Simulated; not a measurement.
# BeH2: a closer look at a trial structure

This session takes a relaxed cell of BeH2 and sets out to compute bands, density of states and charges, tighten the relaxation, compute its phonons and get the carriers' masses.

Computed with an electronic-structure code (DFT PBE, scalar-relativistic, plane waves, PAW, unless a step's input says otherwise).

1 further run of the same task is left out (it didn't finish).

**1. The structure to begin with**

Symmetry: P6_422, No. 181, hexagonal system. Conventional cell: a = 4.377 Å, b = 4.377 Å, c = 4.719 Å, α = 90.00°, β = 90.00°, γ = 120.00°. Around Be (site symmetry 222) lie 4 H at 1.42 Å. H (site symmetry 2) has 2 Be at 1.42 Å as nearest neighbours.

Structure file:

```
Be H
1.0
     4.37686    0.00000    0.00000
    -2.18843    3.79047    0.00000
     0.00000    0.00000    4.71852
Be H
3 6
Direct
  0.00000 0.50000 0.33333
  0.50000 0.50000 0.66667
  0.50000 0.00000 0.00000
  0.80776 0.61553 0.50000
  0.19224 0.38447 0.50000
  0.80776 0.19224 0.16667
  0.19224 0.80776 0.16667
  0.38447 0.19224 0.83333
  0.61553 0.80776 0.83333
```

It is the end of an earlier relaxation with the same method, from a generated guess; it is a trial structure. At a tolerance of 0.02 Å it has space group P6_422 (No. 181); it has 8.70 Å³/atom, an uncorrected energy of -0.02 eV/atom over the elements.

**2. Bands, states and charges**

File input.yaml:

```yaml
crystal:
  lattice:
    - [4.3768556856, 2.89e-08, 0.0]
    - [-2.1884278678, 3.790468198, 0.0]
    - [0.0, 0.0, 4.7185229]
  atoms:
    - { symbol: Be, position: [0.0, 0.5, 0.3333333333] }
    - { symbol: Be, position: [0.5, 0.5, 0.6666666667] }
    - { symbol: Be, position: [0.5, 0.0, 0.0] }
    - { symbol: H, position: [0.807763, 0.615526, 0.5] }
    - { symbol: H, position: [0.192237, 0.384474, 0.5] }
    - { symbol: H, position: [0.807763, 0.192237, 0.1666666667] }
    - { symbol: H, position: [0.192237, 0.807763, 0.1666666667] }
    - { symbol: H, position: [0.384474, 0.192237, 0.8333333333] }
    - { symbol: H, position: [0.615526, 0.807763, 0.8333333333] }
basis:
  ecutwfc: 420
kpoints:
  mp_grid: { grid: [6, 6, 6] }
  band_path:
    path:
      - [[0.0, 0.0, 0.0], [0.5, 0.0, 0.0], [0.33333333, 0.33333333, 0.0], [0.0, 0.0, 0.0], [0.0, 0.0, 0.5], [0.5, 0.0, 0.5], [0.33333333, 0.33333333, 0.5], [0.0, 0.0, 0.5]]
      - [[0.5, 0.0, 0.5], [0.5, 0.0, 0.0]]
      - [[0.33333333, 0.33333333, 0.5], [0.33333333, 0.33333333, 0.0]]
    npoints: 14
hamiltonian:
  xc: pbe
scf:
  occupations: { method: gaussian, width: 0.02 }
  n_extra_bands: 22
output:
  forces: true
  stress: true
  eigenvalues: true
  populations: true
  dos: { projected: true, de: 0.02, nscf_kmesh: { grid: [9, 9, 9] } }
  bader: true
  write_density: true
  write_potential: true
  elf: true
  volumetric_format: npy
```

On the command line:

```sh
> dft run input.yaml --threads 4 --pin off --max-ram 8192MiB --backend cpu --events-out ev --progress --plain --runs-dir out
```

Log:

```text
Warning: RAYON_NUM_THREADS=4 ignored (pool sized by the plan → 4); use --threads N
scf.n_extra_bands = 22 over 6 filled bands (N_el = 12.0): the run solves 28 bands
Engine: dft, aarch64-unknown-linux-gnu
Pseudopotentials: kind: paw
Pseudopotential: Be, paw, valence charge 2, recommended cutoff 420 eV (normal), Be.paw
Pseudopotential: H, paw, valence charge 1, recommended cutoff 420 eV (normal), H.paw
Functional definition: PBE
  parameter kappa = 0.804
  parameter beta = 0.06672455060314922
  exchange = pbe_x(kappa = kappa, mu = beta*pi^2/3)
  correlation = pbe_c(beta = beta)
Crystal: 9 atoms, lattice volume = 78.282 Å³
Basis set: ecut = 420 eV, 1545 PW (Γ), exchange–correlation on 60×60×64 points (8 copies of the dense FFT grid, shifted against one another)
Bands: 28, of which v1, the nominal top of the filled ones, is band 6 counted from 1 (5 counted from 0)
Symmetry: 12 space group operations
Space group: P6422 (ITA 181), of the structure as read, at distance tolerance 4.3e-5 Å
k-points: 28 of 216 (time reversal used)
Non-local potential: Be, projectors of the file, l = 0: 2, l = 1: 2, l = 2: 1
Non-local potential: H, projectors of the file, l = 0: 2, l = 1: 1
PAW form: soft (Blöchl's): semilocal exchange-correlation on the pseudo side does not see the compensation charge
PAW one-centre angular grid: Be, 110 points (default); XC on 64 Gauss nodes
PAW one-centre angular grid: H, 110 points (default); XC on 64 Gauss nodes
Initial density: superposition of atomic densities (neutral atoms: chi_scale 0, normalization atom), corrected by the library's trained network
Initial wavefunctions: pseudopotential atomic-orbital guess
Functional: x = pbe(κ = 0.804, μ = 0.2195149727645171), c = pbe(β = 0.06672455060314922)
SCF iter   1: F=—  HF=-373.713863 eV  |F-HF|=—  |Δ(HF+E_count)|=         —  Δρ=1.90e-3  dr2=2.43e-3  ethr=1.77e-3  ⟨swp⟩=6.3  Hψ=4233  notcnv=0  defer=45
preconditioner: auto → none  [insulator: Δε(μ)=6.011 eV  Ē_g=17.037 eV  σ=0.020 eV  W_gap=1.00  n_scr=8 (ndim 8)  ℏωp=14.5 eV  f_vac=0.000  D(μ)=0.00/eV (n_scr^D=0)  ε∞_Penn≈1.7]
SCF iter   2: F=—  HF=-373.715602 eV  |F-HF|=—  |Δ(HF+E_count)|=   1.74e-3  Δρ=9.87e-4  dr2=5.03e-4  ethr=2.02e-5  ⟨swp⟩=2.5  Hψ=1355  notcnv=0  defer=437
SCF iter   3: F=—  HF=-373.716392 eV  |F-HF|=—  |Δ(HF+E_count)|=   7.90e-4  Δρ=9.76e-5  dr2=6.44e-6  ethr=4.19e-6  ⟨swp⟩=2.0  Hψ=693  notcnv=0  defer=437
SCF iter   4: F=—  HF=-373.716385 eV  |F-HF|=—  |Δ(HF+E_count)|=   6.86e-6  Δρ=1.17e-5  dr2=9.16e-8  ethr=5.37e-8  ⟨swp⟩=2.0  Hψ=515  notcnv=0  defer=437
iter 5 did not close the SCF: its close was put off for the readings that it lacked (scf_convergence_deferred on its scf_iter line)
SCF iter   5: F=-373.716386 eV  HF=-373.716386 eV  |F-HF|=3.94e-9  |Δ(HF+E_count)|=   3.25e-7  Δρ=1.24e-6  dr2=6.55e-10  ethr=7.63e-10  ⟨swp⟩=2.0  Hψ=515  notcnv=0  defer=437
SCF iter   6: F=-373.716386 eV  HF=-373.716386 eV  |F-HF|=1.34e-11  |Δ(HF+E_count)|=   4.44e-9  Δρ=7.14e-8  dr2=3.12e-12  ethr=5.46e-12  ⟨swp⟩=9.0  Hψ=4677  notcnv=0
SCF 1 converged in 6 iterations: F = -373.716386 eV  dr2 = 3.12e-12
NSCF: frozen V_eff on 129 k-points
NSCF: frozen V_eff on 60 k-points
SCF converged after 6 iterations
Free energy (F): -373.716386 eV
Harris-Foulkes:  -373.716386 eV  (|F-HF|=1.34e-11)
Internal energy: -373.716386 eV  (E = F + TS)
E sigma→0 (E₀):  -373.716386 eV
Fermi energy:    0.802950 eV
--- Per-component energies (eV) ---
  E_band       = -51.692478
  E_kinetic    = 142.698993
  E_local      = -154.368753  (includes V_loc(G=0)·N_el)
  E_nonlocal   = 23.739674
  E_hartree    = 37.238757
  E_xc         = -111.635527
  E_vxc        = -129.628128  (∫ρ·V_xc dr)
  E_paw        = -182.156482  (= ΣΔE_a)
  E_vpaw       = -8.603601  (= ΣTr[D̂ρ^β])
  E_aug_tail   = -0.008188  (compensation charges beyond the density's cutoff)
  E_ewald      = -129.224860
  E_smearing   = -0.000000  (= −TS)
  E_closure    = 0.000000  (closes the sum)
  Σ components = -373.716386   (vs F -373.716386, Δ=0.00e0)
--- Forces (eV/Å), atoms counted from 1 ---
  atom   1  Be    -0.00000000     0.00000000    -0.00000000
  atom   2  Be     0.00000000    -0.00000000    -0.00000000
  atom   3  Be     0.00000000     0.00000000     0.00000000
  atom   4  H      0.00000000    -0.00148742     0.00000000
  atom   5  H     -0.00000000     0.00148742     0.00000000
  atom   6  H     -0.00128815     0.00074371    -0.00000000
  atom   7  H      0.00128815    -0.00074371    -0.00000000
  atom   8  H      0.00128815     0.00074371     0.00000000
  atom   9  H     -0.00128815    -0.00074371     0.00000000
  max |Σ_I F_I| component: 3.22e-17 eV/Å
--- Stress (GPa, compression-positive) ---
        0.042538       0.000000       0.000000
        0.000000       0.042538       0.000000
       -0.000000      -0.000000       0.039296
  P = ⅓ Tr σ = 0.0415 GPa (0.415 kbar)
--- Band table (eV; the first three rows and the last of 28) ---
  k-point 0: bands = ["-8.1583", "-4.0616", "-4.0616", "-3.0177", "-3.0177", "-2.5246", "5.3147", "5.3147", "6.9687", "7.2365", "7.2455", "7.2455", "7.2510", "8.2414", "8.6034", "8.6034", "11.2416", "11.8516", "11.8516", "13.5432", "13.5432", "20.5968", "20.5968", "21.4227", "21.4227", "21.7726", "21.7726", "22.1354"]
  k-point 1: bands = ["-8.0227", "-5.1098", "-3.1562", "-3.1163", "-2.8253", "-2.5015", "5.0085", "5.7085", "6.0031", "6.1571", "6.6058", "7.4771", "8.0955", "8.2497", "9.6614", "9.7274", "11.3174", "11.5939", "11.8964", "13.4976", "15.3020", "17.3079", "19.6361", "19.8757", "21.1313", "22.0624", "22.2013", "22.3513"]
  k-point 2: bands = ["-7.6218", "-6.1149", "-3.2318", "-2.6261", "-2.4663", "-2.4445", "5.0368", "5.1278", "5.1958", "5.6261", "5.9604", "8.0033", "8.2610", "8.9837", "9.8248", "11.4940", "11.9174", "12.1713", "12.5786", "13.7579", "15.5103", "17.2673", "17.3387", "17.6279", "21.1740", "21.3294", "21.4698", "22.1925"]
  k-point 27: bands = ["-5.9575", "-5.0788", "-5.0788", "-3.8078", "-3.8078", "-3.3335", "5.0733", "5.7268", "5.7268", "5.9071", "6.9753", "6.9753", "9.4921", "11.0882", "11.0882", "13.2493", "13.2493", "13.5966", "14.6786", "14.6786", "15.6805", "15.6805", "17.4969", "17.8067", "18.5482", "18.5482", "20.1204", "20.6215"]
--- Löwdin populations: 9 sites ---
  site symbol       q [e]
     0     Be      0.5067
     1     Be      0.5067
     2     Be      0.5067
     3      H      1.6518
     4      H      1.6518
     5      H      1.6518
     6      H      1.6518
     7      H      1.6518
     8      H      1.6518
  spilling = 0.047428 (of n_electrons = 12.000000)
--- Bader charges: 9 sites ---
  site symbol  charge [e]  shift [e]
     0     Be      1.6191     0.0002
     1     Be      1.6191     0.0002
     2     Be      1.6191     0.0002
     3      H     -0.8095     0.0001
     4      H     -0.8095     0.0001
     5      H     -0.8095     0.0001
     6      H     -0.8095     0.0001
     7      H     -0.8095     0.0001
     8      H     -0.8095     0.0001
  estimated error of the sums over rays = 3.1e-4 e
```

Wall time 26 s (4 threads of Arm Neoverse V1, shared host); peak memory 0.41 GiB.

Per atom:

```
atom  Löwdin electrons  Bader charge (e)  Bader volume (Å³)
 Be1              0.51             +1.62                2.4
 Be2              0.51             +1.62                2.4
 Be3              0.51             +1.62                2.4
  H4              1.65             -0.81               11.9
  H5              1.65             -0.81               11.9
  H6              1.65             -0.81               11.9
  H7              1.65             -0.81               11.9
  H8              1.65             -0.81               11.9
  H9              1.65             -0.81               11.9
```

The Löwdin counts miss 0.57 of the 12 electrons, which the atomic orbitals do not span, so they are no charges.

From bands.tsv, the levels nearest the gap at the path's corners, in eV from the valence-band top:

```
point  band 3  band 4  band 5  band 6  band 7  band 8  band 9  band 10
    Γ   -1.86   -0.82   -0.82   -0.33    7.51    7.51    9.17     9.44
    M   -1.91   -1.02   -0.71   -0.64    6.39    6.46    8.04     8.38
    K   -3.18   -0.62   -0.62   -0.59    6.53    6.53    6.60     9.00
    Γ   -1.86   -0.82   -0.82   -0.33    7.51    7.51    9.17     9.44
    A   -1.06   -0.29   -0.29    0.00    7.03    7.03    7.58     7.58
    L   -2.57   -2.04   -0.83   -0.60    6.00    6.45    8.55     8.82
    H   -2.88   -1.61   -1.61   -1.14    7.27    7.93    7.93     8.11
    A   -1.06   -0.29   -0.29    0.00    7.03    7.03    7.58     7.58
    L   -2.57   -2.04   -0.83   -0.60    6.00    6.45    8.55     8.82
    M   -1.91   -1.02   -0.71   -0.64    6.39    6.46    8.04     8.38
    H   -2.88   -1.61   -1.61   -1.14    7.27    7.93    7.93     8.11
    K   -3.18   -0.62   -0.62   -0.59    6.53    6.53    6.60     9.00
```

Highest filled and lowest empty level along the path:

```
distance (1/Å)  highest filled (eV)  lowest empty (eV)
          0.00                -0.33               7.51
          0.24                -0.43               7.63
          0.47                -0.57               7.14
          0.71                -0.64               6.49
          0.90                -0.64               6.32
          1.03                -0.62               6.23
          1.17                -0.60               6.31
          1.31                -0.59               6.53
          1.58                -0.55               6.46
          1.85                -0.50               7.31
          2.13                -0.37               7.57
          2.36                -0.32               7.35
          2.55                -0.29               7.18
          2.74                -0.18               7.24
          2.93                 0.00               7.03
          3.17                -0.14               6.65
          3.40                -0.43               6.23
          3.64                -0.58               6.03
          3.83                -0.62               6.05
          3.96                -0.81               6.42
          4.10                -1.04               6.98
          4.24                -1.14               7.27
          4.51                -0.87               6.82
          4.78                -0.40               6.56
          5.06                -0.05               6.88
          5.24                -0.60               6.01
          5.43                -0.63               6.26
          5.62                -0.69               6.58
          5.81                -0.64               6.42
          5.96                -1.11               7.14
          6.15                -0.92               6.71
          6.34                -0.70               6.48
          6.53                -0.59               6.53
```

States per cell in windows of 1 eV, from dos.tsv and pdos.tsv (zero at the valence-band top):

| from | to | total | Be 2s | H 1s |
| --- | --- | --- | --- | --- |
| -6 | -5 | 0.56 | 0.20 | 0.35 |
| -5 | -4 | 1.40 | 0.46 | 0.92 |
| -4 | -3 | 1.73 | 0.47 | 1.23 |
| -3 | -2 | 1.49 | 0.25 | 1.19 |
| -2 | -1 | 2.61 | 0.11 | 2.37 |
| -1 | 0 | 4.21 | 0.03 | 3.86 |
| 0 | 1 | 0.00 | 0.00 | 0.00 |
| 1 | 2 | 0.00 | 0.00 | 0.00 |
| 2 | 3 | 0.00 | 0.00 | 0.00 |
| 3 | 4 | 0.00 | 0.00 | 0.00 |
| 4 | 5 | 0.00 | 0.00 | 0.00 |
| 5 | 6 | 0.00 | 0.00 | 0.00 |
| 6 | 7 | 2.66 | 0.22 | 0.09 |
| 7 | 8 | 3.19 | 0.44 | 0.13 |
| 8 | 9 | 2.35 | 0.64 | 0.11 |
| 9 | 10 | 2.52 | 0.42 | 0.15 |
| 10 | 11 | 2.34 | 0.29 | 0.11 |

Density in a lattice plane of the grid's cell (edges 4.38 and 4.72 Å, at 0.192 of the third edge), which holds H.

Values in e/Å³, 12 rows by 12 columns:
```
0.02 0.02 0.06 0.21 0.56 0.75 0.47 0.24 0.14 0.10 0.07 0.04
0.02 0.03 0.09 0.35 1.30 1.74 0.63 0.24 0.10 0.06 0.03 0.02
0.02 0.04 0.09 0.25 0.60 0.71 0.37 0.16 0.07 0.04 0.02 0.02
0.04 0.07 0.09 0.14 0.20 0.22 0.15 0.08 0.04 0.02 0.02 0.03
0.09 0.13 0.13 0.11 0.09 0.08 0.06 0.04 0.03 0.02 0.03 0.05
0.13 0.18 0.15 0.09 0.05 0.04 0.03 0.03 0.03 0.03 0.04 0.07
0.12 0.13 0.11 0.06 0.03 0.02 0.03 0.04 0.05 0.07 0.08 0.10
0.10 0.07 0.05 0.03 0.02 0.02 0.03 0.06 0.12 0.20 0.22 0.16
0.12 0.05 0.03 0.02 0.02 0.03 0.05 0.12 0.29 0.62 0.69 0.34
0.13 0.04 0.02 0.02 0.03 0.05 0.08 0.18 0.48 1.36 1.70 0.51
0.09 0.03 0.02 0.03 0.06 0.09 0.12 0.20 0.39 0.68 0.67 0.29
0.04 0.02 0.03 0.08 0.17 0.24 0.23 0.19 0.22 0.25 0.20 0.11
```
Columns run along the first of these edges and rows up along the second, over one cell in 12 and 12 even steps from the bottom left corner. Atoms in the plane (fractional): H at (0.81, 0.17), H at (0.38, 0.83).

ELF in the same plane.

Values, 12 rows by 12 columns:
```
0.02 0.02 0.48 0.96 1.00 1.00 0.98 0.59 0.18 0.19 0.21 0.11
0.01 0.05 0.61 0.98 1.00 1.00 0.99 0.84 0.27 0.09 0.06 0.02
0.02 0.07 0.33 0.86 0.99 1.00 0.99 0.77 0.22 0.05 0.02 0.01
0.19 0.28 0.21 0.37 0.76 0.90 0.78 0.33 0.08 0.02 0.01 0.04
0.75 0.84 0.60 0.28 0.20 0.22 0.16 0.08 0.04 0.02 0.04 0.24
0.84 0.96 0.88 0.50 0.14 0.05 0.04 0.05 0.05 0.05 0.09 0.33
0.49 0.81 0.79 0.41 0.08 0.02 0.03 0.06 0.13 0.21 0.20 0.21
0.20 0.25 0.24 0.09 0.02 0.02 0.04 0.22 0.66 0.89 0.84 0.48
0.49 0.10 0.03 0.01 0.02 0.04 0.12 0.60 0.96 1.00 1.00 0.95
0.84 0.13 0.01 0.02 0.05 0.08 0.15 0.68 0.98 1.00 1.00 1.00
0.74 0.07 0.02 0.07 0.18 0.21 0.16 0.40 0.92 1.00 1.00 0.98
0.19 0.02 0.09 0.59 0.86 0.86 0.58 0.20 0.43 0.81 0.88 0.73
```
Columns run along the first of these edges and rows up along the second, over one cell in 12 and 12 even steps from the bottom left corner. Atoms in the plane (fractional): H at (0.81, 0.17), H at (0.38, 0.83).

Both are smooth fields of the valence electrons: close to the nuclei they are not physical.

Outside the cores ELF peaks at 1.00 at H.

**3. A run with other settings**

File input.yaml:

```yaml
crystal:
  lattice:
    - [4.3768556856, 2.89e-08, 0.0]
    - [-2.1884278678, 3.790468198, 0.0]
    - [0.0, 0.0, 4.7185229]
  atoms:
    - { symbol: Be, position: [0.0, 0.5, 0.3333333333] }
    - { symbol: Be, position: [0.5, 0.5, 0.6666666667] }
    - { symbol: Be, position: [0.5, 0.0, 0.0] }
    - { symbol: H, position: [0.807763, 0.615526, 0.5] }
    - { symbol: H, position: [0.192237, 0.384474, 0.5] }
    - { symbol: H, position: [0.807763, 0.192237, 0.1666666667] }
    - { symbol: H, position: [0.192237, 0.807763, 0.1666666667] }
    - { symbol: H, position: [0.384474, 0.192237, 0.8333333333] }
    - { symbol: H, position: [0.615526, 0.807763, 0.8333333333] }
basis:
  ecutwfc: 420
kpoints:
  mp_grid: { grid: [6, 6, 6] }
hamiltonian:
  xc: pbe
  pseudopotentials: { kind: nc }
scf:
  occupations: { method: gaussian, width: 0.02 }
  max_iter: 75
output:
  forces: true
  eigenvalues: true
  stress: true
magnetization:
  spin_polarized: true
  spin_orbit: true
```

On the command line:

```sh
> dft run input.yaml --threads 4 --pin off --max-ram 8192MiB --backend cpu --events-out ev --progress --plain --runs-dir out
```

Log:

```text
Error: 2 input errors — fix all and re-run
  1. inconsistent input (magnetization.spin_orbit, magnetization.noncollinear): true requires noncollinear: true — spin–orbit coupling acts on 2-spinor wavefunctions; set both flags
  2. inconsistent input (magnetization.spin_orbit, hamiltonian.pseudopotentials.kind): true requires a fully-relativistic hamiltonian.pseudopotentials.kind (nc_fr or paw_fr), or kind: all_electron without datasets and paw, which then solves Dirac's equation on LAPW. paw_fr resolves this project's PAW files (source: dft) by j as it reads them
```

It took 0.04 s on 4 threads of Arm Neoverse V1, shared host; peak memory 0.031 GiB.

**4. Why it ended so**

Nothing was computed: the input was turned down at the start. Its message: «2 input errors — fix all and re-run 1. inconsistent input (magnetization.spin_orbit, magnetization.noncollinear): true requires noncollinear: true — spin–orbit coupling acts on 2-spinor wavefunctions; set both flags»

The suspect setting: magnetization.spin_orbit is true. Spin-orbit coupling needs two-component spinors and fully relativistic potentials, and the input doesn't provide both.

Fix: delete magnetization.spin_orbit (the default then holds).

**5. A stricter relaxation, on the response runs' mesh and smearing**

File input.yaml:

```yaml
crystal:
  lattice:
    - [4.3768556856, 2.89e-08, 0.0]
    - [-2.1884278678, 3.790468198, 0.0]
    - [0.0, 0.0, 4.7185229]
  atoms:
    - { symbol: Be, position: [0.0, 0.5, 0.3333333333] }
    - { symbol: Be, position: [0.5, 0.5, 0.6666666667] }
    - { symbol: Be, position: [0.5, 0.0, 0.0] }
    - { symbol: H, position: [0.807763, 0.615526, 0.5] }
    - { symbol: H, position: [0.192237, 0.384474, 0.5] }
    - { symbol: H, position: [0.807763, 0.192237, 0.1666666667] }
    - { symbol: H, position: [0.192237, 0.807763, 0.1666666667] }
    - { symbol: H, position: [0.384474, 0.192237, 0.8333333333] }
    - { symbol: H, position: [0.615526, 0.807763, 0.8333333333] }
basis:
  ecutwfc: 420
kpoints:
  mp_grid: { grid: [6, 6, 6] }
hamiltonian:
  xc: pbe
scf:
  occupations: { method: fixed }
output:
  forces: true
  stress: true
  eigenvalues: true
relax:
  adjacent_minimum: "off"
  f_tol: 0.001
  max_steps: 60
  cell: { stress_tol: 0.01 }
```

On the command line:

```sh
> dft run input.yaml --threads 4 --pin off --max-ram 8192MiB --backend cpu --events-out ev --progress --plain --runs-dir out
```

Log, cut to the lines that bear on the results:

```text
Warning: RAYON_NUM_THREADS=4 ignored (pool sized by the plan → 4); use --threads N
[...]
[... 4 set-up lines as earlier in the session ...]
[...]
Crystal: 9 atoms, lattice volume = 78.282 Å³
Basis set: ecut = 420 eV, 1545 PW (Γ), exchange–correlation on 60×60×64 points (8 copies of the dense FFT grid, shifted against one another)
Bands: 15, of which v1, the nominal top of the filled ones, is band 6 counted from 1 (5 counted from 0)
[... 2 set-up lines as earlier in the session ...]
k-points: 28 of 216 (time reversal used)
[...]
  cell:  # Å, volume = 78.4087 Å³
    - [4.379494243383808, 2.8901169155149575e-8, -4.1052639480760794e-36]
    - [-2.1897471467210514, 3.7927532560475026, 9.163157827896107e-36]
    - [-2.212865079019969e-35, -2.655438094823963e-35, 4.7204723744284856]
  atoms:
    - { symbol: Be, position: [2.8511534123944004e-36, 0.49999999999999994, 0.3333333333333333] }
    - { symbol: Be, position: [0.5, 0.49999999999999994, 0.6666666666666666] }
    - { symbol: Be, position: [0.49999999999999994, 3.1780279134287323e-21, -6.613764272065167e-35] }
    - { symbol: H, position: [0.8075705935267172, 0.6151411870534339, 0.5] }
    - { symbol: H, position: [0.19242940647328294, 0.3848588129465658, 0.5] }
    - { symbol: H, position: [0.8075705935267171, 0.19242940647328294, 0.16666666666666666] }
    - { symbol: H, position: [0.19242940647328305, 0.8075705935267171, 0.16666666666666666] }
    - { symbol: H, position: [0.38485881294656593, 0.19242940647328294, 0.8333333333333334] }
    - { symbol: H, position: [0.6151411870534341, 0.807570593526717, 0.8333333333333334] }
```

Wall time 4.1 s (4 threads of Arm Neoverse V1, shared host); peak memory 0.38 GiB.

The steps of the relaxation:

| step | energy from step 1 (eV/cell) | largest force component (eV/Å) | pressure (GPa) | volume (Å³) |
| --- | --- | --- | --- | --- |
| 1 | 0.0000 | 0.0015 | 0.04 | 78.28 |
| 2 | 0.0001 | 0.0007 | 0.02 | 78.35 |
| 3 | 0.0001 | 0.0000 | 0.00 | 78.41 |
| 4 | 0.0000 | 0.0000 | 0.00 | 78.41 |

Step 1 is the start. Step 4 repeats the geometry before it on a plane-wave basis chosen anew for that cell, so its energy need not be comparable with the rows above.

|  | before | after | change |
| --- | --- | --- | --- |
| a (Å) | 4.377 | 4.379 | +0.1 % |
| b (Å) | 4.377 | 4.379 | +0.1 % |
| c (Å) | 4.719 | 4.720 | 0.0 % |
| volume (Å³/atom) | 8.70 | 8.71 | +0.2 % |
| shortest distance (Å) | 1.417 | 1.417 | 0.0 % |
| space group (0.01 Å) | P6_422 | P6_422 | same |

Forces and stress were held to the start's 12 operations: a distortion of lower symmetry was not tested.

[end of part 1 of 2]
